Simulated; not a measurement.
**N started on a C site in zincblende SiC, 64 atoms, charge −1**

Aim: let the atoms about the defect relax, then find its formation energy and its levels in the gap by PBEsol, HSE06 and r²SCAN.

Method: density functional theory, PAW datasets, plane waves.

## 1. The system as built

64 atoms (32 Si, 31 C, 1 N); a = 8.714 Å, b = 8.714 Å, c = 8.714 Å, α = 90.00°, β = 90.00°, γ = 90.00°. All atoms were shaken off their sites by about 0.02 Å along each axis; atoms next to an added one may be pushed further to make room. Defect site 1: (0.625, 0.625, 0.625).

Steps to follow: (2) PBEsol relaxation at the single k point (¼, ¼, ¼), on 1 × NVIDIA GB200 with 8 threads of Arm Neoverse-V2; (3) HSE06 single point at the single k point (¼, ¼, ¼), on 1 × NVIDIA GB200 with 8 threads of Arm Neoverse-V2; (4) r²SCAN single point at the single k point (¼, ¼, ¼), on 1 × NVIDIA GB200 with 8 threads of Arm Neoverse-V2.

## 2. Relaxation of the positions (PBEsol)

in.yaml reads:

```yaml
crystal:
  lattice:
    - [8.713706, 0.000000, 0.000000]
    - [0.000000, 8.713706, 0.000000]
    - [0.000000, 0.000000, 8.713706]
  atoms:
    - { symbol: Si, position: [0.001248, 0.997544, 0.001305] }
    - { symbol: Si, position: [0.000307, 0.000138, 0.495331] }
    - { symbol: Si, position: [0.002156, 0.503338, 0.997687] }
    - { symbol: Si, position: [0.002559, 0.498045, 0.501337] }
    - { symbol: Si, position: [0.498885, 0.995586, 0.999415] }
    - { symbol: Si, position: [0.500572, 0.000485, 0.499323] }
    - { symbol: Si, position: [0.496477, 0.502971, 0.999291] }
    - { symbol: Si, position: [0.498528, 0.499662, 0.499038] }
    - { symbol: Si, position: [0.251870, 0.250257, 0.998198] }
    - { symbol: Si, position: [0.246084, 0.251534, 0.499192] }
    - { symbol: Si, position: [0.250874, 0.749617, 0.997067] }
    - { symbol: Si, position: [0.250812, 0.751394, 0.499433] }
    - { symbol: Si, position: [0.749137, 0.253368, 0.998341] }
    - { symbol: Si, position: [0.751640, 0.250916, 0.499115] }
    - { symbol: Si, position: [0.750385, 0.747542, 0.000555] }
    - { symbol: Si, position: [0.749322, 0.753994, 0.500281] }
    - { symbol: Si, position: [0.248571, 0.001802, 0.245382] }
    - { symbol: Si, position: [0.249215, 0.003328, 0.750659] }
    - { symbol: Si, position: [0.244292, 0.500583, 0.251134] }
    - { symbol: Si, position: [0.252030, 0.502731, 0.749216] }
    - { symbol: Si, position: [0.750638, 0.997737, 0.246782] }
    - { symbol: Si, position: [0.750359, 0.998019, 0.750748] }
    - { symbol: Si, position: [0.747806, 0.498554, 0.246053] }
    - { symbol: Si, position: [0.750323, 0.500242, 0.749049] }
    - { symbol: Si, position: [0.998878, 0.246646, 0.251642] }
    - { symbol: Si, position: [0.005244, 0.250849, 0.749227] }
    - { symbol: Si, position: [0.999701, 0.751228, 0.247028] }
    - { symbol: Si, position: [0.998117, 0.747696, 0.747614] }
    - { symbol: Si, position: [0.500134, 0.251054, 0.246435] }
    - { symbol: Si, position: [0.497906, 0.249485, 0.753853] }
    - { symbol: Si, position: [0.501245, 0.753433, 0.250176] }
    - { symbol: Si, position: [0.499397, 0.750103, 0.748897] }
    - { symbol: C, position: [0.126872, 0.123382, 0.122102] }
    - { symbol: C, position: [0.125819, 0.125800, 0.628062] }
    - { symbol: C, position: [0.125202, 0.620528, 0.124399] }
    - { symbol: C, position: [0.123696, 0.628037, 0.623930] }
    - { symbol: C, position: [0.624249, 0.125892, 0.125736] }
    - { symbol: C, position: [0.627795, 0.124926, 0.622732] }
    - { symbol: C, position: [0.625933, 0.625191, 0.125176] }
    - { symbol: C, position: [0.375958, 0.380216, 0.125479] }
    - { symbol: C, position: [0.377391, 0.375326, 0.624939] }
    - { symbol: C, position: [0.374873, 0.871802, 0.126161] }
    - { symbol: C, position: [0.374820, 0.877054, 0.622987] }
    - { symbol: C, position: [0.882102, 0.376089, 0.123559] }
    - { symbol: C, position: [0.875202, 0.370255, 0.625850] }
    - { symbol: C, position: [0.871302, 0.871552, 0.122980] }
    - { symbol: C, position: [0.876566, 0.877753, 0.623917] }
    - { symbol: C, position: [0.376720, 0.125648, 0.375448] }
    - { symbol: C, position: [0.370542, 0.126445, 0.871203] }
    - { symbol: C, position: [0.377264, 0.624510, 0.374952] }
    - { symbol: C, position: [0.373225, 0.622626, 0.873364] }
    - { symbol: C, position: [0.875897, 0.124244, 0.372596] }
    - { symbol: C, position: [0.876657, 0.127165, 0.873467] }
    - { symbol: C, position: [0.872808, 0.628914, 0.373923] }
    - { symbol: C, position: [0.875384, 0.627805, 0.876342] }
    - { symbol: C, position: [0.124100, 0.378553, 0.376704] }
    - { symbol: C, position: [0.120261, 0.374083, 0.876114] }
    - { symbol: C, position: [0.124356, 0.871408, 0.374010] }
    - { symbol: C, position: [0.123231, 0.872431, 0.874412] }
    - { symbol: C, position: [0.621404, 0.371703, 0.374473] }
    - { symbol: C, position: [0.627342, 0.377847, 0.879452] }
    - { symbol: C, position: [0.622277, 0.873648, 0.375247] }
    - { symbol: C, position: [0.623992, 0.875594, 0.875579] }
    - { symbol: N, position: [0.622776, 0.625020, 0.626230] }
  symmetry: { detect: false }
kpoints:
  mp_grid: { grid: [1, 1, 1], shift: [0.25, 0.25, 0.25] }
hamiltonian:
  xc: pbesol
total_charge: -1
scf:
  occupations: { method: fermi_dirac, width: 0.01 }
relax:
  f_tol: 0.03
  max_steps: 80
  escape_saddle: false
  adjacent_minimum: "off"
output:
  forces: true
  eigenvalues: true
  populations: true
  charged_corrections: { epsilon: 9.7 }
```

The run is started by

```sh
> dft run in.yaml --threads 8 --pin off --max-ram 118750MiB --runs-dir r --events-out ev --progress --plain --backend cuda --devices 0, --max-vram 170GiB
```

Further steps of the session: Single point with HSE06; r²SCAN single point.

What does the calculation give? Wanted: for each run, formation energy; host gap; top filled to lowest empty.

**Answer**, as computed:

```
             level         time  formation energy (eV)  host gap (eV)  top filled to lowest empty (eV)
PBEsol, relaxation  2.9 s (GPU)                   1.44           1.18                             0.25
             HSE06    7 s (GPU)                   2.89           2.21                             0.57
            r²SCAN  2.3 s (GPU)                   2.44           1.67                             0.30
```

| quantity | value |
| --- | --- |
| relaxation | 6 recorded steps, 1.11 eV gained |
| largest shift | 0.06 Å (C44 and others alike) |

**What this shows.** The relaxation lowers the energy by 1.11 eV; the largest shift is 0.06 Å (C44 and others alike). Part of this undoes the random shake of the start. The formation energy at E_F = VBM goes from 1.44 eV (PBEsol) to 2.89 eV (HSE06), as the host gap goes from 1.18 to 2.21 eV. The reservoirs are the elements' reference phases; where the defect changes the composition, the value depends on that choice. HSE06 shows no level inside the gap that the count of atoms sharing it marks as tightly localised. A filled level lies near or above the host's conduction edge and spreads over many atoms, so that electron is band-like or shallow, not bound in a deep state; the formation energy is then not that of a true charge state of the defect. The HSE06 single point took about 3 times as long as the r²SCAN one on the same kind of device. The one k point lies off Γ, so the host's band edges aren't sampled; a defect level near or above the conduction edge can stay filled here though it would empty into the band on a fuller mesh. The host's edges were read at Γ, so band-like levels at this k point need not coincide with them. One k point and a cell of this size can leave errors of several tenths of an eV. The dielectric constant of 9.7 in the correction is an assumed value.
